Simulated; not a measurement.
# ReHg3: structure types compared, part 4 of 4

Aim: relax 2 candidate structures of ReHg3 by the same steps and rank them by energy.

DFT PBE, scalar-relativistic, plane waves, PAW.

### 10 Relaxing cell and atoms (candidate B)

Input file input.yaml:

```yaml
crystal:
  lattice:
    - [4.2540519125, 0.0, 0.0]
    - [0.0, 4.2540519125, 0.0]
    - [0.0, 0.0, 4.2540519125]
  atoms:
    - { symbol: Re, position: [0.0, 0.0, 0.0] }
    - { symbol: Hg, position: [0.0, 0.5, 0.5] }
    - { symbol: Hg, position: [0.5, 0.0, 0.5] }
    - { symbol: Hg, position: [0.5, 0.5, 0.0] }
basis:
  ecutwfc: 420
kpoints:
  mp_grid: { grid: [12, 12, 12] }
hamiltonian:
  xc: pbe
scf:
  occupations: { method: gaussian, width: 0.1 }
output:
  forces: true
  stress: true
  eigenvalues: true
relax:
  adjacent_minimum: "off"
  f_tol: 0.01
  max_steps: 80
  cell: { stress_tol: 0.05 }
```

The run is started by

```bash
> dft run input.yaml --threads 1 --pin off --max-ram 2560MiB --backend cpu --events-out ev --progress --plain --runs-dir out
```

The program printed:

```text
Warning: RAYON_NUM_THREADS=1 ignored (pool sized by the plan → 1); use --threads N
Engine: dft, aarch64-unknown-linux-gnu
Pseudopotentials: kind: paw
Pseudopotential: Re, paw, valence charge 15, recommended cutoff 420 eV (normal), Re.paw
Pseudopotential: Hg, paw, valence charge 20, recommended cutoff 420 eV (normal), Hg.paw
Functional definition: PBE
  parameter kappa = 0.804
  parameter beta = 0.06672455060314922
  exchange = pbe_x(kappa = kappa, mu = beta*pi^2/3)
  correlation = pbe_c(beta = beta)
Crystal: 4 atoms, lattice volume = 76.985 Å³
Basis set: ecut = 420 eV, 1503 PW (Γ), exchange–correlation on 60×60×60 points (8 copies of the dense FFT grid, shifted against one another)
Bands: 45, of which v1, the nominal top of the filled ones, is band 38 counted from 1 (37 counted from 0)
Symmetry: 48 space group operations
Space group: Pm-3m (ITA 221), of the structure as read, at distance tolerance 4.3e-5 Å
k-points: 84 of 1728
Non-local potential: Re, projectors of the file, l = 0: 3, l = 1: 2, l = 2: 2, l = 3: 1
Non-local potential: Hg, projectors of the file, l = 0: 3, l = 1: 2, l = 2: 2, l = 3: 1
PAW form: soft (Blöchl's): semilocal exchange-correlation on the pseudo side does not see the compensation charge
PAW one-centre angular grid: Re, 590 points (default); XC on 64 Gauss nodes
PAW one-centre angular grid: Hg, 590 points (default); XC on 64 Gauss nodes
Initial density: superposition of atomic densities (neutral atoms: chi_scale 0, normalization atom), corrected by the library's trained network
Initial wavefunctions: pseudopotential atomic-orbital guess
Functional: x = pbe(κ = 0.804, μ = 0.2195149727645171), c = pbe(β = 0.06672455060314922)
SCF iter   1: F=—  HF=-52304.989241 eV  |F-HF|=—  |Δ(HF+E_count)|=         —  Δρ=5.86e-3  dr2=3.92e-2  ethr=1.77e-3  ⟨swp⟩=6.2  Hψ=12782  notcnv=0  defer=12
preconditioner: auto → Kerker (q_TF=auto, 2.716 Å⁻¹)  [metal: Δε(μ)=0.021 eV  Ē_g=10.178 eV  σ=0.100 eV  W_gap=0.12  n_scr=26 (ndim 8)  ℏωp=27.8 eV  f_vac=0.000  D(μ)=3.38/eV (n_scr^D=26)]
SCF iter   2: F=—  HF=-52304.988225 eV  |F-HF|=—  |Δ(HF+E_count)|=   1.02e-3  Δρ=3.30e-3  dr2=1.30e-2  ethr=5.22e-5  ⟨swp⟩=1.4  Hψ=4516  notcnv=0  defer=13
SCF iter   3: F=—  HF=-52304.986766 eV  |F-HF|=—  |Δ(HF+E_count)|=   1.46e-3  Δρ=3.80e-4  dr2=8.58e-5  ethr=1.73e-5  ⟨swp⟩=2.0  Hψ=3936  notcnv=0  defer=13
SCF iter   4: F=—  HF=-52304.986813 eV  |F-HF|=—  |Δ(HF+E_count)|=   4.65e-5  Δρ=1.10e-4  dr2=1.60e-5  ethr=1.14e-7  ⟨swp⟩=2.3  Hψ=6356  notcnv=0  defer=13
SCF iter   5: F=—  HF=-52304.986811 eV  |F-HF|=—  |Δ(HF+E_count)|=   1.97e-6  Δρ=3.09e-5  dr2=1.17e-6  ethr=2.14e-8  ⟨swp⟩=2.0  Hψ=3967  notcnv=0  defer=13
SCF iter   6: F=—  HF=-52304.986811 eV  |F-HF|=—  |Δ(HF+E_count)|=   4.94e-8  Δρ=8.53e-6  dr2=1.43e-7  ethr=1.33e-10  ⟨swp⟩=8.2  Hψ=15698  notcnv=0
SCF iter   7: F=-52304.986811 eV  HF=-52304.986811 eV  |F-HF|=5.68e-9  |Δ(HF+E_count)|=   1.85e-8  Δρ=2.44e-6  dr2=9.14e-9  ethr=1.33e-10  ⟨swp⟩=4.0  Hψ=10706  notcnv=0
SCF 1 converged in 7 iterations: F = -52304.986811 eV  dr2 = 9.14e-9
relax step   1: F+E_penalty+E_count = -52304.98681060 eV  Δ(F+E_penalty+E_count) = +0.000e0 eV  max|allowed force component| = 6.732e-29 eV/Å  Δτ_max = 0.0000 Å  P = +0.190 GPa  Ω = 76.985 Å³  (7 SCF iters, dr2 threshold 1.00e-7 eV, accepted)
Crystal: 4 atoms, lattice volume = 77.321 Å³
Initial density: handed on by an earlier stage of this run
Initial wavefunctions: those handed on with the density
iter 1 solved again at ethr=1.05e-6 eV; its pass at ethr=3.10e-3 eV (dr2=7.91e-4 eV) is discarded
SCF iter   1: F=—  HF=-52304.986612 eV  |F-HF|=—  |Δ(HF+E_count)|=         —  Δρ=6.18e-4  dr2=8.39e-4  ethr=1.05e-6  ⟨swp⟩=2.4  Hψ=14405  notcnv=0
preconditioner: auto → Kerker (q_TF=auto, 2.714 Å⁻¹)  [metal: Δε(μ)=0.022 eV  Ē_g=10.127 eV  σ=0.100 eV  W_gap=0.13  n_scr=26 (ndim 8)  ℏωp=27.7 eV  f_vac=0.000  D(μ)=3.44/eV (n_scr^D=26)]
SCF iter   2: F=—  HF=-52304.986523 eV  |F-HF|=—  |Δ(HF+E_count)|=   8.84e-5  Δρ=3.40e-4  dr2=2.86e-4  ethr=1.05e-6  ⟨swp⟩=1.0  Hψ=3780  notcnv=0
SCF iter   3: F=—  HF=-52304.986479 eV  |F-HF|=—  |Δ(HF+E_count)|=   4.46e-5  Δρ=5.84e-5  dr2=4.83e-6  ethr=3.82e-7  ⟨swp⟩=1.8  Hψ=3921  notcnv=0
SCF iter   4: F=—  HF=-52304.986512 eV  |F-HF|=—  |Δ(HF+E_count)|=   3.35e-5  Δρ=1.56e-5  dr2=4.49e-7  ethr=6.43e-9  ⟨swp⟩=2.2  Hψ=4898  notcnv=0
iter 5 did not close the SCF: its close was put off for the readings that it lacked (scf_convergence_deferred on its scf_iter line)
SCF iter   5: F=-52304.986512 eV  HF=-52304.986512 eV  |F-HF|=1.57e-8  |Δ(HF+E_count)|=   1.29e-7  Δρ=5.62e-6  dr2=3.91e-8  ethr=5.99e-10  ⟨swp⟩=2.0  Hψ=5421  notcnv=0
SCF iter   6: F=-52304.986512 eV  HF=-52304.986512 eV  |F-HF|=1.09e-9  |Δ(HF+E_count)|=   7.38e-9  Δρ=1.59e-6  dr2=2.97e-9  ethr=5.21e-11  ⟨swp⟩=2.0  Hψ=12336  notcnv=0
SCF 2 converged in 6 iterations: F = -52304.986512 eV  dr2 = 2.97e-9
relax step   2: F+E_penalty+E_count = -52304.98651202 eV  Δ(F+E_penalty+E_count) = +2.986e-4 eV  max|allowed force component| = 1.433e-29 eV/Å  Δτ_max = 0.0000 Å  P = -0.337 GPa  Ω = 77.321 Å³  energy of the carried Pulay correction = -1.428e-4 eV  (6 SCF iters, dr2 threshold 9.06e-8 eV, rejected (line search))
Crystal: 4 atoms, lattice volume = 77.106 Å³
iter 1 solved again at ethr=4.23e-7 eV; its pass at ethr=3.10e-3 eV (dr2=3.17e-4 eV) is discarded
SCF iter   1: F=—  HF=-52304.986852 eV  |F-HF|=—  |Δ(HF+E_count)|=         —  Δρ=3.95e-4  dr2=3.41e-4  ethr=4.23e-7  ⟨swp⟩=2.5  Hψ=14614  notcnv=0
preconditioner: auto → Kerker (q_TF=auto, 2.716 Å⁻¹)  [metal: Δε(μ)=0.021 eV  Ē_g=10.137 eV  σ=0.100 eV  W_gap=0.12  n_scr=26 (ndim 8)  ℏωp=27.7 eV  f_vac=0.000  D(μ)=3.41/eV (n_scr^D=26)]
SCF iter   2: F=—  HF=-52304.986812 eV  |F-HF|=—  |Δ(HF+E_count)|=   3.98e-5  Δρ=2.18e-4  dr2=1.17e-4  ethr=4.23e-7  ⟨swp⟩=1.0  Hψ=3780  notcnv=0
SCF iter   3: F=—  HF=-52304.986785 eV  |F-HF|=—  |Δ(HF+E_count)|=   2.73e-5  Δρ=3.76e-5  dr2=1.97e-6  ethr=1.56e-7  ⟨swp⟩=1.8  Hψ=3922  notcnv=0
SCF iter   4: F=—  HF=-52304.986830 eV  |F-HF|=—  |Δ(HF+E_count)|=   4.58e-5  Δρ=1.01e-5  dr2=1.84e-7  ethr=2.63e-9  ⟨swp⟩=2.3  Hψ=5028  notcnv=0
SCF iter   5: F=—  HF=-52304.986830 eV  |F-HF|=—  |Δ(HF+E_count)|=   5.34e-8  Δρ=3.59e-6  dr2=1.60e-8  ethr=2.46e-10  ⟨swp⟩=2.0  Hψ=5409  notcnv=0
SCF iter   6: F=—  HF=-52304.986830 eV  |F-HF|=—  |Δ(HF+E_count)|=   2.98e-9  Δρ=1.04e-6  dr2=1.28e-9  ethr=2.13e-11  ⟨swp⟩=2.0  Hψ=5459  notcnv=0
SCF iter   7: F=—  HF=-52304.986830 eV  |F-HF|=—  |Δ(HF+E_count)|=  1.46e-11  Δρ=2.38e-7  dr2=4.68e-11  ethr=1.70e-12  ⟨swp⟩=2.0  Hψ=5561  notcnv=0
SCF iter   8: F=-52304.986830 eV  HF=-52304.986830 eV  |F-HF|=7.28e-12  |Δ(HF+E_count)|=  7.28e-12  Δρ=3.51e-8  dr2=6.19e-13  ethr=1.00e-12  ⟨swp⟩=3.9  Hψ=10467  notcnv=0
SCF 3 converged in 8 iterations: F = -52304.986830 eV  dr2 = 6.19e-13
relax step   3: F+E_penalty+E_count = -52304.98683044 eV  Δ(F+E_penalty+E_count) = -1.984e-5 eV  max|allowed force component| = 1.118e-29 eV/Å  Δτ_max = 0.0000 Å  P = -0.001 GPa  Ω = 77.106 Å³  energy of the carried Pulay correction = -5.150e-5 eV  (8 SCF iters, accepted)
Initial wavefunctions: pseudopotential atomic-orbital guess (no wavefunctions were taken with the density)
iter 1 solved again at ethr=3.37e-8 eV; its pass at ethr=3.10e-3 eV (dr2=2.53e-5 eV) is discarded
SCF iter   1: F=—  HF=-52304.986842 eV  |F-HF|=—  |Δ(HF+E_count)|=         —  Δρ=5.07e-6  dr2=3.37e-9  ethr=3.37e-8  ⟨swp⟩=3.0  Hψ=22046  notcnv=0
preconditioner: auto → Kerker (q_TF=auto, 2.716 Å⁻¹)  [metal: Δε(μ)=0.022 eV  Ē_g=10.141 eV  σ=0.100 eV  W_gap=0.12  n_scr=26 (ndim 8)  ℏωp=27.7 eV  f_vac=0.000  D(μ)=3.42/eV (n_scr^D=26)]
SCF iter   2: F=—  HF=-52304.986886 eV  |F-HF|=—  |Δ(HF+E_count)|=   4.31e-5  Δρ=2.48e-6  dr2=7.97e-10  ethr=4.49e-12  ⟨swp⟩=3.0  Hψ=7326  notcnv=0
iter 3 did not close the SCF: its close was put off for the readings that it lacked (scf_convergence_deferred on its scf_iter line)
SCF iter   3: F=-52304.986886 eV  HF=-52304.986886 eV  |F-HF|=7.28e-12  |Δ(HF+E_count)|=  4.44e-10  Δρ=4.21e-7  dr2=2.79e-11  ethr=1.06e-12  ⟨swp⟩=2.0  Hψ=6600  notcnv=0
iter 4 did not close the SCF: its close was put off for the readings that it lacked (scf_convergence_deferred on its scf_iter line)
SCF iter   4: F=-52304.986886 eV  HF=-52304.986886 eV  |F-HF|=7.28e-12  |Δ(HF+E_count)|=  2.91e-11  Δρ=4.60e-8  dr2=4.70e-13  ethr=1.00e-12  ⟨swp⟩=1.0  Hψ=3780  notcnv=0
iter 5 did not close the SCF: its close was put off for the readings that it lacked (scf_convergence_deferred on its scf_iter line)
SCF iter   5: F=-52304.986886 eV  HF=-52304.986886 eV  |F-HF|=7.28e-12  |Δ(HF+E_count)|=  2.91e-11  Δρ=1.02e-8  dr2=6.53e-14  ethr=1.00e-12  ⟨swp⟩=1.0  Hψ=3780  notcnv=0
iter 6 did not close the SCF: its close was put off for the readings that it lacked (scf_convergence_deferred on its scf_iter line)
SCF iter   6: F=-52304.986886 eV  HF=-52304.986886 eV  |F-HF|=0.00e0  |Δ(HF+E_count)|=  7.28e-12  Δρ=2.69e-9  dr2=7.43e-15  ethr=1.00e-12  ⟨swp⟩=1.0  Hψ=3780  notcnv=0
SCF iter   7: F=-52304.986886 eV  HF=-52304.986886 eV  |F-HF|=1.46e-11  |Δ(HF+E_count)|=    0.00e0  Δρ=8.02e-10  dr2=5.39e-16  ethr=1.00e-12  ⟨swp⟩=1.1  Hψ=8032  notcnv=0
SCF 4 converged in 7 iterations: F = -52304.986886 eV  dr2 = 5.39e-16
relax step   4: F+E_penalty+E_count = -52304.98688552 eV  Δ(F+E_penalty+E_count) = -5.509e-5 eV  max|allowed force component| = 1.709e-29 eV/Å  Δτ_max = 0.0000 Å  P = -0.002 GPa  Ω = 77.106 Å³  stress off target by 1.55e-3 GPa  SCF on the basis re-selected at this cell (its energy is not comparable with the rows above)  (7 SCF iters)
basis re-selected at this cell: Δ(F+E_penalty+E_count) = -5.509e-5 eV, ΔP = -0.000 GPa vs the last step (what re-selecting the basis moved, of the pressure what is left beyond the Pulay correction that the steps carried, after the strain that the cell walked since its last selection, with what the two solves' SCF thresholds leave and, on support functions, any second-order correction that the steps lacked; it is no measure of the basis error at this ecutwfc). This SCF's stress stands 1.55e-3 GPa from its target on what of the cell is left free (relax.cell.stress_tol is 5.00e-2 GPa) and its largest allowed force component is 1.71e-29 eV/Å (relax.f_tol is 1.00e-2 eV/Å): within both
SCF converged after 7 iterations
Free energy (F): -52304.986886 eV
Harris-Foulkes:  -52304.986886 eV  (|F-HF|=1.46e-11)
Internal energy: -52304.969808 eV  (E = F + TS)
E sigma→0 (E₀):  -52304.978347 eV
Entropy (-TS):   -0.017077 eV (-4.269 meV/atom)
Fermi energy:    18.988421 eV
--- Per-component energies (eV) ---
  E_band       = -1092.082103
  E_kinetic    = 2347.172365
  E_local      = -7620.174408  (includes V_loc(G=0)·N_el)
  E_nonlocal   = 266.799009
  E_hartree    = 3232.240510
  E_xc         = -1063.869592
  E_vxc        = -1089.878491  (∫ρ·V_xc dr)
  E_paw        = -38489.248357  (= ΣΔE_a)
  E_vpaw       = -1460.484203  (= ΣTr[D̂ρ^β])
  E_aug_tail   = 0.002605  (compensation charges beyond the density's cutoff)
  E_ewald      = -10977.891942
  E_smearing   = -0.017077  (= −TS)
  E_closure    = 0.000000  (closes the sum)
  Σ components = -52304.986886   (vs F -52304.986886, Δ=0.00e0)
--- Forces (eV/Å), atoms counted from 1 ---
  atom   1  Re     0.00000000     0.00000000     0.00000000
  atom   2  Hg     0.00000000    -0.00000000    -0.00000000
  atom   3  Hg    -0.00000000     0.00000000    -0.00000000
  atom   4  Hg    -0.00000000    -0.00000000    -0.00000000
  max |Σ_I F_I| component: 3.89e-29 eV/Å
--- Stress (GPa, compression-positive) ---
       -0.001553       0.000000       0.000000
        0.000000      -0.001553       0.000000
        0.000000       0.000000      -0.001553
  P = ⅓ Tr σ = -0.0016 GPa (-0.016 kbar)
--- Band table (eV; the first three rows and the last of 84) ---
  k-point 0: bands = ["-96.4483", "-96.4446", "-96.4446", "-60.7013", "-44.9324", "-44.9324", "-44.9324", "-44.8683", "-44.8683", "-44.8683", "-44.8598", "-44.8598", "-44.8598", "-22.5967", "-22.5967", "-22.5967", "8.5077", "9.8172", "10.1321", "10.1321", "10.1321", "10.3554", "10.3554", "11.6672", "11.6672", "11.6672", "12.3188", "12.3188", "12.8908", "13.0703", "13.0703", "13.0703", "17.5152", "17.5152", "18.6253", "18.6253", "18.6253", "19.3364", "19.3364", "19.3364", "22.4124", "22.4124", "23.4390", "26.3452", "26.3452"]
  k-point 1: bands = ["-96.4482", "-96.4447", "-96.4446", "-60.7013", "-44.9320", "-44.9320", "-44.9316", "-44.8685", "-44.8685", "-44.8683", "-44.8606", "-44.8601", "-44.8601", "-22.5970", "-22.5967", "-22.5967", "8.5786", "9.8524", "10.1470", "10.1638", "10.1638", "10.3746", "10.3962", "11.6493", "11.6755", "11.6755", "12.2886", "12.3213", "12.8624", "12.9910", "12.9910", "13.0704", "17.0253", "17.5226", "18.4345", "18.4345", "18.6688", "19.3288", "19.6087", "19.6087", "22.1907", "22.6770", "23.7069", "26.3871", "26.3871"]
  k-point 2: bands = ["-96.4481", "-96.4448", "-96.4446", "-60.7013", "-44.9307", "-44.9307", "-44.9292", "-44.8689", "-44.8689", "-44.8684", "-44.8631", "-44.8609", "-44.8609", "-22.5980", "-22.5968", "-22.5968", "8.7870", "9.9551", "10.1894", "10.2582", "10.2582", "10.4289", "10.5146", "11.5985", "11.6968", "11.6968", "12.2020", "12.3274", "12.7750", "12.7750", "12.7792", "13.0706", "16.0005", "17.5450", "18.1183", "18.1183", "18.6785", "19.3085", "20.1671", "20.1671", "21.6630", "22.8722", "24.7839", "26.3115", "26.3115"]
  k-point 83: bands = ["-96.4458", "-96.4458", "-96.4458", "-60.7012", "-44.9665", "-44.8971", "-44.8971", "-44.8971", "-44.8918", "-44.8918", "-44.8474", "-44.8474", "-44.8474", "-22.5998", "-22.5998", "-22.5998", "9.9531", "9.9531", "9.9531", "10.0211", "11.1469", "11.1469", "11.1469", "11.6536", "11.6536", "11.6536", "11.9798", "11.9798", "12.8908", "12.8908", "12.8908", "16.0846", "16.0846", "16.0846", "16.2828", "17.1533", "17.1533", "17.1533", "19.2544", "19.2544", "21.0465", "21.4398", "21.4398", "21.4398", "31.1857"]
--- Relaxed structure (3 steps of the walk, 2 accepted, 1 SCFs on fresh bases) ---
  F+E_penalty+E_count = -52304.98688552 eV   max|allowed force component| = 1.709e-29 eV/Å   (the final SCF, on the basis selected at the relaxed cell)
  cell:  # Å, volume = 77.1064 Å³
    - [4.256279176914548, 1.2839532962581572e-34, -3.209883240645393e-35]
    - [0.0, 4.256279176914548, 0.0]
    - [3.209883240645393e-35, 0.0, 4.256279176914548]
  atoms:
    - { symbol: Re, position: [-1.0443969774087367e-46, -8.095684989153964e-48, 7.720388334027623e-48] }
    - { symbol: Hg, position: [-4.932587272475147e-48, 0.5, 0.5] }
    - { symbol: Hg, position: [0.5, -7.500579605931729e-47, 0.5] }
    - { symbol: Hg, position: [0.5, 0.5, -2.5738724158187844e-48] }
```

It took 61 s on 1 thread of Arm Neoverse V2, shared host; peak memory 0.48 GiB.

The steps of the relaxation:

| step | energy from step 1 (eV/cell) | largest force component (eV/Å) | pressure (GPa) | volume (Å³) |
| --- | --- | --- | --- | --- |
| 1 | 0.0000 | 0.0000 | 0.19 | 76.99 |
| 2 | 0.0003 | 0.0000 | -0.34 | 77.32 |
| 3 | 0.0000 | 0.0000 | 0.00 | 77.11 |
| 4 | -0.0001 | 0.0000 | 0.00 | 77.11 |

Step 1 is the start. Step 4 repeats the geometry before it on a plane-wave basis chosen anew for that cell, so its energy need not be comparable with the rows above. Step 2 was tried and not accepted.

|  | before | after | change |
| --- | --- | --- | --- |
| a (Å) | 4.254 | 4.256 | +0.1 % |
| b (Å) | 4.254 | 4.256 | +0.1 % |
| c (Å) | 4.254 | 4.256 | +0.1 % |
| volume (Å³/atom) | 19.25 | 19.28 | +0.2 % |
| shortest distance (Å) | 3.008 | 3.010 | +0.1 % |
| space group (0.01 Å) | Pm-3m | Pm-3m | same |

Forces and stress were held to the start's 48 operations: a distortion of lower symmetry was not tested.

### 11 Results

This closing draws on all 4 parts.

Formation energies count from the elements, computed with the same settings in runs not shown here.

| candidate | start | space group at the end | atoms | volume (Å³/atom) | energy above the lowest (meV/atom) | gap on the mesh (eV) | formation energy (eV/atom) |
| --- | --- | --- | --- | --- | --- | --- | --- |
| B | Cu3Au (L1_2) type (Pm-3m, No. 221) | Pm-3m | 4 | 19.28 | 0.0 | 0.00 | +0.856 |
| A | Li3N type (P6/mmm, No. 191) | P6/mmm | 4 | 27.55 | 35.3 | 0.00 | +0.891 |

In words: The lowest is B, in Pm-3m; A follows 35 meV/atom higher. Other structures, not tried here, may lie lower. The lowest formation energy here, +0.86 eV/atom, is positive, so the elements lie lower than the structures tried; another structure of the compound can lie lower. The runs treat Hg, Re without spin-orbit coupling.
